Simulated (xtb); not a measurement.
# CH5ClFNZr (SMILES [CH3][Zr]([NH2])([F])[Cl]) at GFN2-xTB

Aim: the vertical singlet–triplet gap of CH5ClFNZr at GFN2-xTB, from 2 runs. 

The calculation is run with xtb 6.7.1.

3 further runs of the same task are left out: 3 set aside as unsound or not needed.

**1. The structure to begin with**

CH5ClFNZr: 10 atoms, total charge 0, spin state singlet. As SMILES, `[CH3][Zr]([NH2])([F])[Cl]`. The shape comes from GFN2-xTB, which is rough for such elements, and wasn't checked as a minimum. This is one conformer, not always the lowest.

Bond lengths: C1–Zr2 2.220 Å, Zr2–N3 2.000 Å, Zr2–F4 1.876 Å, Zr2–Cl5 2.293 Å, C1–H6 1.108 Å, C1–H7 1.103 Å, C1–H8 1.103 Å, N3–H9 1.023 Å, N3–H10 1.024 Å. Some angles: C1–Zr2–N3 108.5°, C1–Zr2–F4 102.3°, C1–Zr2–Cl5 104.7°, N3–Zr2–F4 117.8°, N3–Zr2–Cl5 114.3°, F4–Zr2–Cl5 107.8°, Zr2–C1–H6 106.2°, Zr2–C1–H7 113.3°, Zr2–C1–H8 113.6°, Zr2–N3–H9 127.0°.

**2. Energy and gradient at GFN2-xTB**

Contents of input.xyz:

```xyz
10
CH5ClFNZr
C     -1.55887    -0.23770     0.33398
Zr     0.35404     0.25898    -0.67614
N      1.85964    -0.18707     0.56236
F      0.22212    -0.70946    -2.27739
Cl     0.18083     2.48768    -1.18860
H     -2.36137    -0.02032    -0.39799
H     -1.63997    -1.30085     0.61475
H     -1.75251     0.36721     1.23608
H      2.49053     0.47106     1.02754
H      2.20557    -1.12954     0.76542
```

Launch:

```bash
$ xtb input.xyz --json --grad --chrg 0 -u 0 --gfn 2 > run.log
```

Log:

```text
* xtb version 6.7.1
[...]
          :  # basis functions                  37          :
[...]
          :  # electrons                        32          :
[...]
          :  Hamiltonian                  GFN2-xTB          :
[...]
          :  net charge                          0          :
          :  unpaired electrons                  0          :
[...]
   *** convergence criteria satisfied after 16 iterations ***
[...]
         ::                     SUMMARY                     ::
         :::::::::::::::::::::::::::::::::::::::::::::::::::::
         :: total energy             -18.638440370661 Eh    ::
         :: gradient norm              0.000930399037 Eh/a0 ::
         :: HOMO-LUMO gap              2.643113988943 eV    ::
         ::.................................................::
         :: SCC energy               -18.756846142851 Eh    ::
         :: -> isotropic ES            0.071368733331 Eh    ::
         :: -> anisotropic ES         -0.001543602715 Eh    ::
         :: -> anisotropic XC          0.000044476807 Eh    ::
         :: -> dispersion             -0.004714472963 Eh    ::
         :: repulsion energy           0.118405772190 Eh    ::
         :: add. restraining           0.000000000000 Eh    ::
         :: total charge               0.000000000000 e     ::
         :::::::::::::::::::::::::::::::::::::::::::::::::::::
[...]
        16        2.0000           -0.3771483             -10.2627 (HOMO)
        17                         -0.2800157              -7.6196 (LUMO)
[...]
     #   Z          covCN         q      C6AA      α(0)
     1   6 C        3.572    -0.303    27.802     7.668
     2  40 Zr       2.980     1.111   100.909    24.172
     3   7 N        2.468    -0.536    34.532     8.727
     4   9 F        0.641    -0.452    14.227     4.451
     5  17 Cl       0.734    -0.397   111.819    16.175
     6   1 H        0.935     0.086     1.916     2.164
     7   1 H        0.927     0.079     1.989     2.205
     8   1 H        0.926     0.079     1.985     2.203
     9   1 H        0.873     0.168     1.284     1.775
    10   1 H        0.876     0.165     1.301     1.786
[...]
     #   Z sym  total        # sym  WBO       # sym  WBO       # sym  WBO
 ---------------------------------------------------------------------------
     1   6 C    3.840 --     2 Zr   0.995     7 H    0.912     8 H    0.905
                             6 H    0.896
     2  40 Zr   4.205 --     3 N    1.052     1 C    0.995     5 Cl   0.939
                             4 F    0.852
     3   7 N    3.003 --     2 Zr   1.052    10 H    0.909     9 H    0.905
     4   9 F    0.959 --     2 Zr   0.852
     5  17 Cl   1.072 --     2 Zr   0.939
     6   1 H    0.993 --     1 C    0.896
     7   1 H    0.994 --     1 C    0.912
     8   1 H    0.994 --     1 C    0.905
     9   1 H    0.972 --     3 N    0.905
    10   1 H    0.973 --     3 N    0.909
 ---------------------------------------------------------------------------
[...]
molecular dipole:
                 x           y           z       tot (Debye)
 q only:        0.013      -0.738       1.434
   full:        0.487      -0.830       1.163       3.837
molecular quadrupole (traceless):
[...]
          | TOTAL ENERGY              -18.638440370661 Eh   |
          | GRADIENT NORM               0.000930399037 Eh/α |
          | HOMO-LUMO GAP               2.643113988943 eV   |
           -------------------------------------------------
[...]
```

Standard error:

```text
normal termination of xtb
```

Wall time 0.034 s (1 thread of Intel Xeon Platinum 8488C (Sapphire Rapids), shared host).

**3. The triplet, same level**

Contents of mol.coord:

```
$coord
     -2.945837363895     -0.449187899824      0.631130731103  c
      0.669038637163      0.489401271756     -1.277719421904  zr
      3.514210290399     -0.353511066134      1.062706383445  n
      0.419745966802     -1.340685096377     -4.303643378961  f
      0.341719175116      4.701033885709     -2.246128471730  cl
     -4.462342578908     -0.038399234852     -0.752092100340  h
     -3.099094152603     -2.458250229219      1.161709135114  h
     -3.311763930668      0.693926330224      2.335852668127  h
      4.706419605164      0.890174388266      1.941769182098  h
      4.167923248691     -2.134521246810      1.446434170311  h
$end
```

Launch:

```bash
$ xtb --chrg 0 --uhf 2 --grad --gfn 2 -- mol.coord > out.txt 2> xtb.err
```

Log, cut to the lines that bear on the results:

```text
* xtb version 6.7.1
[...]
          :  # basis functions                  37          :
[...]
          :  # electrons                        32          :
[...]
          :  Hamiltonian                  GFN2-xTB          :
[...]
          :  net charge                          0          :
          :  unpaired electrons                  2          :
[...]
   *** convergence criteria satisfied after 28 iterations ***
[...]
         ::                     SUMMARY                     ::
         :::::::::::::::::::::::::::::::::::::::::::::::::::::
         :: total energy             -18.517345880122 Eh    ::
         :: gradient norm              0.048324869814 Eh/a0 ::
         :: HOMO-LUMO gap              0.115655736556 eV    ::
         ::.................................................::
         :: SCC energy               -18.635751652308 Eh    ::
         :: -> isotropic ES            0.061274097833 Eh    ::
         :: -> anisotropic ES         -0.002139275288 Eh    ::
         :: -> anisotropic XC          0.002912155127 Eh    ::
         :: -> dispersion             -0.004526878857 Eh    ::
         :: repulsion energy           0.118405772187 Eh    ::
         :: add. restraining           0.000000000000 Eh    ::
         :: total charge              -0.000000000049 e     ::
         :::::::::::::::::::::::::::::::::::::::::::::::::::::
[...]
        17        0.9035           -0.2593427              -7.0571 (HOMO)
        18        0.0965           -0.2550924              -6.9414 (LUMO)
[...]
molecular dipole:
                 x           y           z       tot (Debye)
 q only:       -0.317      -0.564       1.867
   full:        0.160      -0.837       1.902       5.297
molecular quadrupole (traceless):
[...]
          | TOTAL ENERGY              -18.517345880122 Eh   |
          | GRADIENT NORM               0.048324869814 Eh/α |
          | HOMO-LUMO GAP               0.115655736556 eV   |
           -------------------------------------------------
[...]
```

Standard error:

```text
normal termination of xtb
```

It took 0.038 s on 1 thread of Intel Xeon Platinum 8488C (Sapphire Rapids), shared host.

**4. Outcome**

At GFN2-xTB:

| quantity | value |
| --- | --- |
| singlet: total energy | -18.63844 Eh |
| singlet: dipole moment | 3.84 D |
| singlet: HOMO energy | -10.26 eV |
| singlet: LUMO energy | -7.62 eV |
| singlet: HOMO–LUMO gap | 2.64 eV |
| singlet: dispersion energy | -12.38 kJ/mol |
| singlet: largest force on an atom | 0.032 eV/Å |
| singlet: mean polarisability (D4 model) | 71.3 bohr³ |
| triplet: total energy | -18.51735 Eh |
| triplet: dipole moment | 5.30 D |
| triplet: HOMO energy (partly filled) | -7.06 eV |
| triplet: LUMO energy | -6.94 eV |
| triplet: dispersion energy | -11.89 kJ/mol |
| triplet: largest force on an atom | 1.820 eV/Å |
| triplet: mean polarisability (D4 model) | 70.9 bohr³ |
| vertical energy of the triplet above the singlet | 3.295 eV |

The method runs without spin polarisation, so open shells lack the exchange term that lowers high spin: such gaps come out too high and can have the wrong sign. At this shape the triplet lies 3.30 eV (318 kJ/mol) above the singlet. Mulliken charges (singlet) run from -0.54 on N3 to +1.11 on Zr2.
